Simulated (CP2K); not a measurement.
**GeSiH4O2 (SMILES [OH][Ge][O][SiH3]) at revPBE-D3(BJ)/TZV2P-MOLOPT-PBE-GTH (core potential)**

Aim: the energy change on altering one bond length of GeSiH4O2 at revPBE-D3(BJ)/TZV2P-MOLOPT-PBE-GTH (core potential), from 2 runs. 

The calculation is run with CP2K 2026.2.

### Step 1. Starting point

GeSiH4O2: 8 atoms, total charge 0, spin state singlet. As SMILES, `[OH][Ge][O][SiH3]`. Geometry: relaxed at PBE0-D4/def2-TZVP. This is one conformer, not always the lowest.

Bond lengths: O1–Ge2 1.774 Å, Ge2–O3 1.800 Å, O3–Si4 1.640 Å, O1–H5 0.964 Å, Si4–H6 1.486 Å, Si4–H7 1.490 Å, Si4–H8 1.486 Å. Angles: O1–Ge2–O3 96.3°, Ge2–O3–Si4 137.6°, Ge2–O1–H5 112.5°, O3–Si4–H6 109.6°, O3–Si4–H7 110.8°, O3–Si4–H8 109.6°, H6–Si4–H7 108.8°, H6–Si4–H8 109.2°, H7–Si4–H8 108.8°.

### Step 2. The energy at revPBE-D3(BJ)/TZV2P-MOLOPT-PBE-GTH (core potential)

Contents of calc.inp:

```
&GLOBAL
    PROJECT calc
    RUN_TYPE ENERGY
    PRINT_LEVEL MEDIUM
&END GLOBAL
&FORCE_EVAL
    METHOD QUICKSTEP
    &DFT
        BASIS_SET_FILE_NAME BASIS_MOLOPT_UZH
        POTENTIAL_FILE_NAME POTENTIAL_UZH
        &QS
            METHOD GPW
            EPS_DEFAULT 1.0E-10
        &END QS
        &MGRID
            CUTOFF 400
            REL_CUTOFF 50
            NGRIDS 4
        &END MGRID
        ! no periodic images
        &POISSON
            PERIODIC NONE
            POISSON_SOLVER MULTIPOLE
        &END POISSON
        &SCF
            SCF_GUESS ATOMIC
            EPS_SCF 1.0E-06
            MAX_SCF 50
            &OT
                MINIMIZER DIIS
                PRECONDITIONER FULL_ALL
            &END OT
            &OUTER_SCF
                EPS_SCF 1.0E-06
                MAX_SCF 5
            &END OUTER_SCF
        &END SCF
        &XC
            &XC_FUNCTIONAL
                &PBE
                    PARAMETRIZATION REVPBE
                &END PBE
            &END XC_FUNCTIONAL
            &VDW_POTENTIAL
                POTENTIAL_TYPE PAIR_POTENTIAL
                &PAIR_POTENTIAL
                    TYPE DFTD3(BJ)
                    PARAMETER_FILE_NAME dftd3.dat
                    REFERENCE_FUNCTIONAL revPBE
                    R_CUTOFF 15
                &END PAIR_POTENTIAL
            &END VDW_POTENTIAL
        &END XC
        &PRINT
            &MOMENTS
                PERIODIC F
                REFERENCE COM
                MAX_MOMENT 1
            &END MOMENTS
            &MO_CUBES
                NLUMO 3
                NHOMO -1
                WRITE_CUBE F
            &END MO_CUBES
            &HIRSHFELD OFF
            &END HIRSHFELD
        &END PRINT
    &END DFT
    &SUBSYS
        &CELL
            ABC 10.7 11.8 9.2
            PERIODIC NONE
        &END CELL
        &COORD
            SCALED T
            O    0.65150935   0.69694915   0.49246739
            Ge   0.67149065   0.56112712   0.41302174
            O    0.52760280   0.50160169   0.47958696
            Si   0.45289252   0.38047458   0.47006522
            H    0.57460280   0.70305085   0.54650000
            H    0.32850935   0.39836441   0.40203261
            H    0.52426636   0.29694915   0.38135870
            H    0.43553738   0.33372034   0.61864130
        &END COORD
        &KIND O
            BASIS_SET TZV2P-MOLOPT-PBE-GTH-q6
            POTENTIAL GTH-PBE-q6
        &END KIND
        &KIND Ge
            BASIS_SET TZV2P-MOLOPT-PBE-GTH-q4
            POTENTIAL GTH-PBE-q4
        &END KIND
        &KIND Si
            BASIS_SET TZV2P-MOLOPT-PBE-GTH-q4
            POTENTIAL GTH-PBE-q4
        &END KIND
        &KIND H
            BASIS_SET TZV2P-MOLOPT-PBE-GTH-q1
            POTENTIAL GTH-PBE-q1
        &END KIND
    &END SUBSYS
&END FORCE_EVAL
```

The run is started by

```sh
$ OMP_NUM_THREADS=1 cp2k.psmp -i calc.inp > calc.out 2>&1
```

The program printed:

```text
CP2K| version string:                                       CP2K version 2026.2
[...]
 GLOBAL| Method name                                                        CP2K
[...]
 GLOBAL| Run type                                                         ENERGY
[...]
 DFT| Spin restricted Kohn-Sham (RKS) calculation                            RKS
 DFT| Multiplicity                                                             1
[...]
 DFT| Charge                                                                   0
[...]
 FUNCTIONAL| PBE:
[...]
 QS| Method:                                                                 GPW
[...]
 QS| Density cutoff [a.u.]:                                                200.0
[...]
 QS| Relative density cutoff [a.u.]:                                        25.0
[...]
                             - Atoms:                                          8
[...]
                             - Spherical basis functions:                    172
[...]
 Number of electrons:                                                         24
[...]
     1 OT DIIS     0.15E+00    3.0     0.11083252       -40.8115091714 -4.08E+01
[...]
    19 OT DIIS     0.15E+00    3.2     0.00000080       -42.3828499480 -2.03E-10
  *** SCF run converged in    19 steps ***
[...]
  Overlap energy of the core charge distribution:               0.00000024188323
  Self energy of the core charge distribution:               -107.31845426210984
  Core Hamiltonian energy:                                     29.97383271403929
  Hartree energy:                                              45.84892778083257
  Exchange-correlation energy:                                -10.87336387274275
  Dispersion energy:                                           -0.01379254994031
  Total energy:                                               -42.38284994803782
[...]
                     Mulliken Population Analysis
 #  Atom  Element  Kind  Atomic population                           Net charge
       1     O        1          6.483014                             -0.483014
       2     Ge       2          3.213935                              0.786065
       3     O        1          6.674616                             -0.674616
       4     Si       3          3.483955                              0.516045
       5     H        4          0.874846                              0.125154
       6     H        4          1.084790                             -0.084790
       7     H        4          1.098398                             -0.098398
       8     H        4          1.086446                             -0.086446
 # Total charge                             24.000000                 -0.000000
[...]
  Dipole moment [Debye]
    X= -0.1823664E+00 Y= -0.6159062E+00 Z= -0.1476737E+00  Total=      0.6590944
[...]
 WARNING : did not converge in ot_eigensolver
 number of iterations          299  exceeded maximum
 current gradient / target gradient   1.6359832196340005E-004  /    1.0000000000000001E-005
[...]
 HOMO - LUMO gap [eV] :    4.093467
 ENERGY| Total FORCE_EVAL ( QS ) energy [hartree]            -42.382849948037816
[...]
```

Wall time 77 s (1 thread of Intel Xeon at 2.70GHz, shared host); peak memory 0.98 GiB.

### Step 3. The distorted shape, same level

Contents of gas.inp:

```
&global
  project gas
  run_type ENERGY
  print_level MEDIUM
&end

&force_eval
  method QS
  &dft
    basis_set_file_name BASIS_MOLOPT_UZH
    potential_file_name POTENTIAL_UZH
    # Quickstep
    &qs
      method GPW
      eps_default 1.0E-10
    &end
    &mgrid
      cutoff 400
      rel_cutoff 50
      ngrids 4
    &end
    # isolated system
    &poisson
      periodic NONE
      poisson_solver MULTIPOLE
    &end
    &scf
      scf_guess ATOMIC
      eps_scf 1.0E-06
      max_scf 80
      added_mos 3
      &diagonalization
        algorithm STANDARD
      &end
      &mixing
        method BROYDEN_MIXING
        alpha 0.3
        nbuffer 8
      &end
    &end
    # functional
    &xc
      &xc_functional
        &pbe
          parametrization REVPBE
        &end
      &end
      &vdw_potential
        potential_type PAIR_POTENTIAL
        &pair_potential
          type DFTD3(BJ)
          parameter_file_name dftd3.dat
          reference_functional revPBE
          r_cutoff 15
        &end
      &end
    &end
    &print
      &moments
        periodic F
        reference COM
        max_moment 1
      &end
      &mo ON
        energies T
        occupation_numbers T
        ndigits 6
        &each
          qs_scf 0
        &end
        add_last NUMERIC
      &end
      &hirshfeld OFF
      &end
    &end
  &end
  &subsys
    # vacuum box
    &cell
      abc 11.7 11.8 9.5
      periodic NONE
    &end
    &coord
      SCALED T
      O    0.68405897   0.69694915   0.50904742
      Ge   0.70233248   0.56112712   0.43211058
      O    0.57074274   0.50160169   0.49657374
      Si   0.50241795   0.38047458   0.48735268
      H    0.61372564   0.70305085   0.56137374
      H    0.29766752   0.41267576   0.36876311
      H    0.56769145   0.29694915   0.40144742
      H    0.48654615   0.33372034   0.63123689
    &end
    &kind O
      basis_set TZV2P-MOLOPT-PBE-GTH-q6
      potential GTH-PBE-q6
    &end
    &kind Ge
      basis_set TZV2P-MOLOPT-PBE-GTH-q4
      potential GTH-PBE-q4
    &end
    &kind Si
      basis_set TZV2P-MOLOPT-PBE-GTH-q4
      potential GTH-PBE-q4
    &end
    &kind H
      basis_set TZV2P-MOLOPT-PBE-GTH-q1
      potential GTH-PBE-q1
    &end
  &end
&end
```

The run is started by

```sh
$ OMP_NUM_THREADS=1 cp2k.psmp gas.inp > gas.out
```

The program printed, shortened:

```text
CP2K| version string:                                       CP2K version 2026.2
[...]
 GLOBAL| Method name                                                        CP2K
[...]
 GLOBAL| Run type                                                         ENERGY
[...]
 DFT| Spin restricted Kohn-Sham (RKS) calculation                            RKS
 DFT| Multiplicity                                                             1
[...]
 DFT| Charge                                                                   0
[...]
 FUNCTIONAL| PBE:
[...]
 QS| Method:                                                                 GPW
[...]
 QS| Density cutoff [a.u.]:                                                200.0
[...]
 QS| Relative density cutoff [a.u.]:                                        25.0
[...]
                             - Atoms:                                          8
[...]
                             - Spherical basis functions:                    172
[...]
 Number of electrons:                                                         24
[...]
     1 NoMix/Diag. 0.30E+00    4.8     0.73129940       -41.8688115975 -4.19E+01
[...]
    24 Broy./Diag. 0.30E+00    4.2     0.00000029       -42.2741279550  6.21E-07
  *** SCF run converged in    24 steps ***
[...]
  Overlap energy of the core charge distribution:               0.00000023279713
  Self energy of the core charge distribution:               -107.31845426210984
  Core Hamiltonian energy:                                     29.71082239162104
  Hartree energy:                                              46.07708390848212
  Exchange-correlation energy:                                -10.72883813683948
  Dispersion energy:                                           -0.01474208897198
  Total energy:                                               -42.27412795502100
[...]
                     Mulliken Population Analysis
 #  Atom  Element  Kind  Atomic population                           Net charge
       1     O        1          6.480891                             -0.480891
       2     Ge       2          3.193023                              0.806977
       3     O        1          6.638886                             -0.638886
[...]
  Dipole moment [Debye]
    X=  0.1954555E+01 Y= -0.5699772E+00 Z=  0.6631212E+00  Total=      2.1412350
 ENERGY| Total FORCE_EVAL ( QS ) energy [hartree]            -42.274127955021001
[...]
```

Wall time 1.9 min (1 thread of Intel Xeon at 2.70GHz, shared host); peak memory 1.8 GiB.

### Step 4. Outcome

Level: revPBE-D3(BJ)/TZV2P-MOLOPT-PBE-GTH (core potential).

| quantity | value |
| --- | --- |
| first shape: total energy | -42.38285 Eh |
| first shape: dipole moment | 0.66 D |
| first shape: HOMO energy | -6.66 eV |
| first shape: LUMO energy | -2.57 eV |
| first shape: HOMO–LUMO gap | 4.09 eV |
| first shape: dispersion energy | -36.21 kJ/mol |
| distorted shape: total energy | -42.27413 Eh |
| distorted shape: dipole moment | 2.14 D |
| distorted shape: HOMO energy | -5.81 eV |
| distorted shape: LUMO energy | -3.11 eV |
| distorted shape: HOMO–LUMO gap | 2.70 eV |
| distorted shape: dispersion energy | -38.71 kJ/mol |
| energy change with the Si4–H6 bond stretched from 1.486 to 2.674 Å | 2.958 eV |

In words: One bond (distorted shape) is far stretched, which a spin-restricted single reference describes badly; a broken-symmetry solution may lie lower. With the Si4–H6 bond stretched from 1.486 to 2.674 Å the energy rises by 2.96 eV (285 kJ/mol). The first shape isn't relaxed at this level, so the change isn't measured from a minimum. A restricted reference can't describe the breaking bond well at this length.
